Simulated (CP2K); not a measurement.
# C2H9BSSi (SMILES BCSC[SiH3]): AM1, part 2 of 2

CP2K 2026.2. The steps go on from the part before.

### 3 The triplet

molecule.xyz reads:

```xyz
14

B     -1.501200     2.050000     1.090800
C     -1.105500     0.793800     0.281800
S     -0.021700    -0.210200     1.304600
C      0.398300    -1.486500     0.058300
Si     1.770800    -1.010500    -1.035800
H     -1.165200     2.315600     2.176500
H     -2.250800     2.874200     0.571600
H     -0.543700     1.128300    -0.651900
H     -2.002600     0.226800     0.062500
H     -0.571000    -1.681600    -0.540500
H      0.578600    -2.440300     0.602900
H      1.469000     0.229000    -1.749500
H      2.901900    -0.741800    -0.191500
H      2.030200    -2.076100    -1.951000
```

cp2k_ase.py reads:

```python
import numpy as np
from ase.io import read
from ase.calculators.cp2k import CP2K

atoms = read("molecule.xyz")
atoms.set_cell([15.2, 15.3, 14.1])
atoms.center()
template = """
&FORCE_EVAL
  METHOD Quickstep
  &DFT
    MULTIPLICITY 3
    LSD T
    &QS
      METHOD AM1
      EPS_DEFAULT 1.0E-10
      &SE
        &COULOMB
          CUTOFF [angstrom] 50
          RC_RANGE [angstrom] 0
        &END COULOMB
        &EXCHANGE
          CUTOFF [angstrom] 50
          RC_RANGE [angstrom] 0
        &END EXCHANGE
      &END SE
    &END QS
    &POISSON
      PERIODIC NONE
      POISSON_SOLVER ANALYTIC
    &END POISSON
    &SCF
      SCF_GUESS ATOMIC
      EPS_SCF 1.0E-06
      MAX_SCF 80
      &DIAGONALIZATION
        ALGORITHM STANDARD
      &END DIAGONALIZATION
      &MIXING
        METHOD DIRECT_P_MIXING
        ALPHA 0.4
      &END MIXING
    &END SCF
    &PRINT
      &MOMENTS
        PERIODIC F
        REFERENCE COM
        MAX_MOMENT 1
      &END MOMENTS
      &MO ON
        ENERGIES T
        OCCUPATION_NUMBERS T
        NDIGITS 6
        &EACH
          QS_SCF 0
        &END EACH
        ADD_LAST NUMERIC
      &END MO
      &HIRSHFELD OFF
      &END HIRSHFELD
    &END PRINT
  &END DFT
  &SUBSYS
  &END SUBSYS
&END FORCE_EVAL
"""
calculator = CP2K(command="cp2k.psmp -s", label="qs", inp=template, basis_set=None, basis_set_file=None, potential_file=None, pseudo_potential=None, xc=None, cutoff=None, max_scf=None, charge=None, uks=False,
            force_eval_method=None, print_level="LOW", poisson_solver=None, stress_tensor=False)
atoms.calc = calculator
print("E / eV:", round(atoms.get_potential_energy(), 6))
forces = atoms.get_forces()
print(np.array2string(forces, precision=5, suppress_small=True))
print("largest force / (eV/A): %.4f" % np.linalg.norm(forces, axis=1).max())
```

Launch:

```
$ OMP_NUM_THREADS=1 python cp2k_ase.py
```

Log:

```text
E / eV: -725.066835
[[-1.27093  0.66536 -1.91368]
 [ 1.85381  1.07358  2.0063 ]
 [-0.54083 -0.82526 -3.46272]
 [-0.93384  0.20893  0.57807]
 [-1.13081  0.29271  0.9785 ]
 [ 0.47885 -0.16904  0.78797]
 [ 0.68773 -0.85482  0.33061]
 [-0.56375 -0.3802   0.74522]
 [-0.60404 -0.36994 -0.36961]
 [ 1.0677   0.50767  0.68963]
 [ 0.21257  0.21691  0.01669]
 [-0.02538 -0.01534 -0.09119]
 [ 0.5561   0.05162  0.15954]
 [ 0.21283 -0.40218 -0.45533]]
largest force / (eV/A): 3.6006
```

qs.out:

```text
CP2K| version string:                                       CP2K version 2026.2
 CP2K| Input file name                                                    qs.inp

 GLOBAL| Basis set file name                                           BASIS_SET
 GLOBAL| Potential file name                                           POTENTIAL
 GLOBAL| Coordinate file name                                      __STD_INPUT__
 GLOBAL| Method name                                                        CP2K
 GLOBAL| Project name                                                         qs
 GLOBAL| Run type                                                   ENERGY_FORCE
 GLOBAL| FFT library                                                       FFTW3
 GLOBAL| Diagonalization library                                       ScaLAPACK
 GLOBAL| Global print level                                                  LOW
 GLOBAL| Total number of message passing processes                             1
 GLOBAL| Number of threads for this process                                    1
 GLOBAL| CPU model name                                                  UNKNOWN

 GENERATE|  Preliminary Number of Bonds generated:                             0
 GENERATE|  Achieved consistency in connectivity generation.

 *** WARNING in qs_kind_types.F:2264 :: Information provided in the input ***
 *** file regarding BASIS for KIND <B> will be ignored!                   ***

 *** WARNING in qs_kind_types.F:2264 :: Information provided in the input ***
 *** file regarding BASIS for KIND <C> will be ignored!                   ***

 *** WARNING in qs_kind_types.F:2264 :: Information provided in the input ***
 *** file regarding BASIS for KIND <S> will be ignored!                   ***

 *** WARNING in qs_kind_types.F:2264 :: Information provided in the input ***
 *** file regarding BASIS for KIND <Si> will be ignored!                  ***

 *** WARNING in qs_kind_types.F:2264 :: Information provided in the input ***
 *** file regarding BASIS for KIND <H> will be ignored!                   ***

                                   2008 - 2015

 SEMIEMPIRICAL|                             Coulomb Integral cutoff/taper values
 SEMIEMPIRICAL| Cutoff [a.u.]                                             94.486
 SEMIEMPIRICAL| Taper  [a.u.]                                             94.486
 SEMIEMPIRICAL| Range  [a.u.]                                              0.000

 SEMIEMPIRICAL|                            Exchange Integral cutoff/taper values
 SEMIEMPIRICAL| Cutoff [a.u.]                                             94.486
 SEMIEMPIRICAL| Taper  [a.u.]                                             94.486
 SEMIEMPIRICAL| Range  [a.u.]                                              0.000

 TOTAL NUMBERS AND MAXIMUM NUMBERS

  Total number of            - Atomic kinds:                                   5
                             - Atoms:                                         14
                             - Shell sets:                                    19
                             - Shells:                                        19
                             - Primitive Cartesian functions:                114
                             - Cartesian basis functions:                     29
                             - Spherical basis functions:                     29

  Maximum angular momentum of the orbital basis functions:                     1

 SCF PARAMETERS         Density guess:                                    ATOMIC
                        --------------------------------------------------------
                        max_scf:                                              80
                        max_scf_history:                                       0
                        max_diis:                                              4
                        --------------------------------------------------------
                        eps_scf:                                        1.00E-06
                        eps_scf_history:                                0.00E+00
                        eps_diis:                                       1.00E-01
                        eps_eigval:                                     1.00E-05
                        --------------------------------------------------------
                        level_shift [a.u.]:                             0.000000
                        --------------------------------------------------------
                        Mixing method:                           DIRECT_P_MIXING
                        --------------------------------------------------------
                        No outer SCF

 Extrapolation method: initial_guess

 Spin 1

 Number of electrons:                                                         16
 Number of occupied orbitals:                                                 16
 Number of molecular orbitals:                                                16

 Spin 2

 Number of electrons:                                                         14
 Number of occupied orbitals:                                                 14
 Number of molecular orbitals:                                                14

 Number of orbital functions:                                                 29
 Number of independent orbital functions:                                     29

 SCF WAVEFUNCTION OPTIMIZATION

  Step     Update method      Time    Convergence         Total energy    Change
  ------------------------------------------------------------------------------
     1 P_Mix/Diag. 0.40E+00    0.0     0.37866520       -19.5504177990 -1.96E+01
     2 P_Mix/Diag. 0.40E+00    0.0     0.22821628       -21.7654584198 -2.22E+00
     3 P_Mix/Diag. 0.40E+00    0.0     0.22542288       -23.4519342898 -1.69E+00
     4 P_Mix/Diag. 0.40E+00    0.0     0.18030694       -24.6101435084 -1.16E+00
     5 P_Mix/Diag. 0.40E+00    0.0     0.17927519       -25.3677190993 -7.58E-01
     6 P_Mix/Diag. 0.40E+00    0.0     0.15694032       -25.8500868049 -4.82E-01
     7 P_Mix/Diag. 0.40E+00    0.0     0.13032491       -26.1524984686 -3.02E-01
     8 P_Mix/Diag. 0.40E+00    0.0     0.10590830       -26.3404053494 -1.88E-01
     9 P_Mix/Diag. 0.40E+00    0.0     0.08548172       -26.4565934286 -1.16E-01
    10 DIIS/Diag.  0.29E-02    0.0     0.16721432       -26.5282723199 -7.17E-02
    11 P_Mix/Diag. 0.40E+00    0.0     0.00249999       -26.6449682993 -1.17E-01
    12 DIIS/Diag.  0.25E-03    0.0     0.00305398       -26.6449863324 -1.80E-05
    13 DIIS/Diag.  0.59E-03    0.0     0.00203232       -26.6450490714 -6.27E-05
    14 DIIS/Diag.  0.64E-03    0.0     0.00057483       -26.6450202807  2.88E-05
    15 DIIS/Diag.  0.63E-03    0.0     0.00013042       -26.6450292042 -8.92E-06
    16 DIIS/Diag.  0.63E-03    0.0     0.01143147       -26.6450272487  1.96E-06
    17 DIIS/Diag.  0.51E-03    0.0     0.00358702       -26.6451755200 -1.48E-04
    18 DIIS/Diag.  0.50E-03    0.0     0.02000446       -26.6452190216 -4.35E-05
    19 DIIS/Diag.  0.43E-03    0.0     0.02679046       -26.6454449165 -2.26E-04
    20 DIIS/Diag.  0.26E-03    0.0     0.00626193       -26.6456667921 -2.22E-04
    21 DIIS/Diag.  0.18E-03    0.0     0.01387679       -26.6456965909 -2.98E-05
    22 DIIS/Diag.  0.27E-03    0.0     0.00895674       -26.6457114946 -1.49E-05
    23 DIIS/Diag.  0.10E-03    0.0     0.00473225       -26.6457107498  7.45E-07
    24 DIIS/Diag.  0.25E-04    0.0     0.00065369       -26.6457168470 -6.10E-06
    25 DIIS/Diag.  0.13E-04    0.0     0.00010431       -26.6457170112 -1.64E-07
    26 DIIS/Diag.  0.47E-05    0.0     0.00011720       -26.6457170290 -1.78E-08
    27 DIIS/Diag.  0.29E-05    0.0     0.00003776       -26.6457170391 -1.00E-08
    28 DIIS/Diag.  0.21E-05    0.0     0.00004398       -26.6457170409 -1.82E-09
    29 DIIS/Diag.  0.11E-05    0.0     0.00001587       -26.6457170423 -1.37E-09
    30 DIIS/Diag.  0.72E-06    0.0     0.00001889       -26.6457170426 -2.99E-10
    31 DIIS/Diag.  0.31E-06    0.0     0.00000788       -26.6457170428 -2.36E-10
    32 DIIS/Diag.  0.22E-06    0.0     0.00000361       -26.6457170429 -6.00E-11
    33 DIIS/Diag.  0.20E-06    0.0     0.00000252       -26.6457170429 -2.13E-11
    34 DIIS/Diag.  0.17E-06    0.0     0.00000470       -26.6457170429 -1.22E-11
    35 DIIS/Diag.  0.19E-06    0.0     0.00000220       -26.6457170429  2.34E-11
    36 DIIS/Diag.  0.17E-06    0.0     0.00000086       -26.6457170429 -1.23E-11

  *** SCF run converged in    36 steps ***

  Core-core repulsion energy [eV]:                           2026.73339171253451
  Core Hamiltonian energy [eV]:                             -1075.36278944315836
  Two-electron integral energy [eV]:                        -3352.87487371324960
  Electronic energy [eV]:                                   -2751.80022629978339

  Total energy [eV]:                                         -725.06683458724854

  Atomic reference energy [eV]:                               727.26994045185859
  Heat of formation [kcal/mol]:                                50.80483219483408

 MO| ALPHA EIGENVALUES AND OCCUPATION NUMBERS
 MO|
 MO|  Index      Eigenvalue [a.u.]        Eigenvalue [eV]             Occupation
 MO|      1              -1.129157             -30.725933               1.000000
 MO|      2              -1.026424             -27.930428               1.000000
 MO|      3              -0.738682             -20.100546               1.000000
 MO|      4              -0.647317             -17.614399               1.000000
 MO|      5              -0.593991             -16.163318               1.000000
 MO|      6              -0.555315             -15.110885               1.000000
 MO|      7              -0.535611             -14.574726               1.000000
 MO|      8              -0.512800             -13.953995               1.000000
 MO|      9              -0.475284             -12.933143               1.000000
 MO|     10              -0.449853             -12.241118               1.000000
 MO|     11              -0.440091             -11.975485               1.000000
 MO|     12              -0.422763             -11.503970               1.000000
 MO|     13              -0.412476             -11.224039               1.000000
 MO|     14              -0.401423             -10.923288               1.000000
 MO|     15              -0.387538             -10.545436               1.000000
 MO|     16              -0.251709              -6.849360               1.000000
 MO| Sum:                                                              16.000000
 MO| E(Fermi):           -0.251709 a.u.         -6.849360 eV

 MO| BETA EIGENVALUES AND OCCUPATION NUMBERS
 MO|
 MO|  Index      Eigenvalue [a.u.]        Eigenvalue [eV]             Occupation
 MO|      1              -1.122351             -30.540730               1.000000
 MO|      2              -1.002562             -27.281111               1.000000
 MO|      3              -0.732560             -19.933982               1.000000
 MO|      4              -0.581628             -15.826894               1.000000
 MO|      5              -0.570464             -15.523124               1.000000
 MO|      6              -0.537585             -14.628427               1.000000
 MO|      7              -0.509055             -13.852086               1.000000
 MO|      8              -0.499851             -13.601627               1.000000
 MO|      9              -0.446166             -12.140807               1.000000
 MO|     10              -0.439312             -11.954276               1.000000
 MO|     11              -0.423430             -11.522113               1.000000
 MO|     12              -0.414049             -11.266833               1.000000
 MO|     13              -0.388989             -10.584940               1.000000
 MO|     14              -0.371715             -10.114892               1.000000
 MO| Sum:                                                              14.000000
 MO| E(Fermi):           -0.371715 a.u.        -10.114892 eV

 SE_DIPOLE| Dipole type                                             non-periodic
 SE_DIPOLE| Moment [a.u.]           0.26145923      -0.14119554      -0.12451569
 SE_DIPOLE| Moment [Debye]          0.66456302      -0.35888323      -0.31648727
 SE_DIPOLE| Derivative [a.u.]       0.00000000       0.00000000       0.00000000

 ENERGY| Total FORCE_EVAL ( QS ) energy [hartree]            -26.645717042893942

 -------------------------------------------------------------------------------
 -                                                                             -
 -                                T I M I N G                                  -
 -                                                                             -
 -------------------------------------------------------------------------------
 SUBROUTINE                       CALLS  ASD         SELF TIME        TOTAL TIME
                                MAXIMUM       AVERAGE  MAXIMUM  AVERAGE  MAXIMUM
 CP2K                                 1  1.0    0.038    0.038    0.125    0.125
 qs_forces                            1  2.0    0.000    0.000    0.078    0.078
 qs_energies                          1  3.0    0.000    0.000    0.075    0.075
 scf_env_do_scf                       1  4.0    0.000    0.000    0.073    0.073
 scf_env_do_scf_inner_loop           36  5.0    0.002    0.002    0.073    0.073
 qs_scf_new_mos                      36  6.0    0.000    0.000    0.049    0.049
 calculate_dm_sparse                 72  7.0    0.000    0.000    0.025    0.025
 cp_dbcsr_plus_fm_fm_t               72  8.0    0.000    0.000    0.025    0.025
 dbcsr_multiply_generic              72  9.0    0.002    0.002    0.021    0.021
 rebuild_ks_matrix                   37  6.9    0.000    0.000    0.019    0.019
 build_se_fock_matrix                37  7.9    0.000    0.000    0.019    0.019
 qs_ks_update_qs_env                 36  6.0    0.000    0.000    0.019    0.019
 build_fock_matrix_coulomb           37  8.9    0.005    0.005    0.014    0.014
 eigensolver_simple                  72  7.0    0.002    0.002    0.008    0.008
 copy_dbcsr_to_fm                    72  7.0    0.000    0.000    0.008    0.008
 -------------------------------------------------------------------------------

 -------------------------------------------------------------------------------
```

Run time: 0.81 s. Hardware: 1 thread of Arm Neoverse V2, shared host.

### 4 What came out

The summary covers parts 1 to 2.

At AM1:

| quantity | value |
| --- | --- |
| singlet: total energy | -26.71280 Eh |
| singlet: dipole moment | 1.93 D |
| singlet: heat of formation | 8.7 kcal/mol |
| triplet: total energy | -26.64572 Eh |
| triplet: dipole moment | 0.82 D |
| triplet: HOMO energy (highest over α and β) | -6.85 eV |
| triplet: heat of formation | 50.8 kcal/mol |
| vertical energy of the triplet above the singlet | 1.825 eV |

In words: At this shape the triplet lies 1.83 eV (176 kJ/mol) above the singlet.
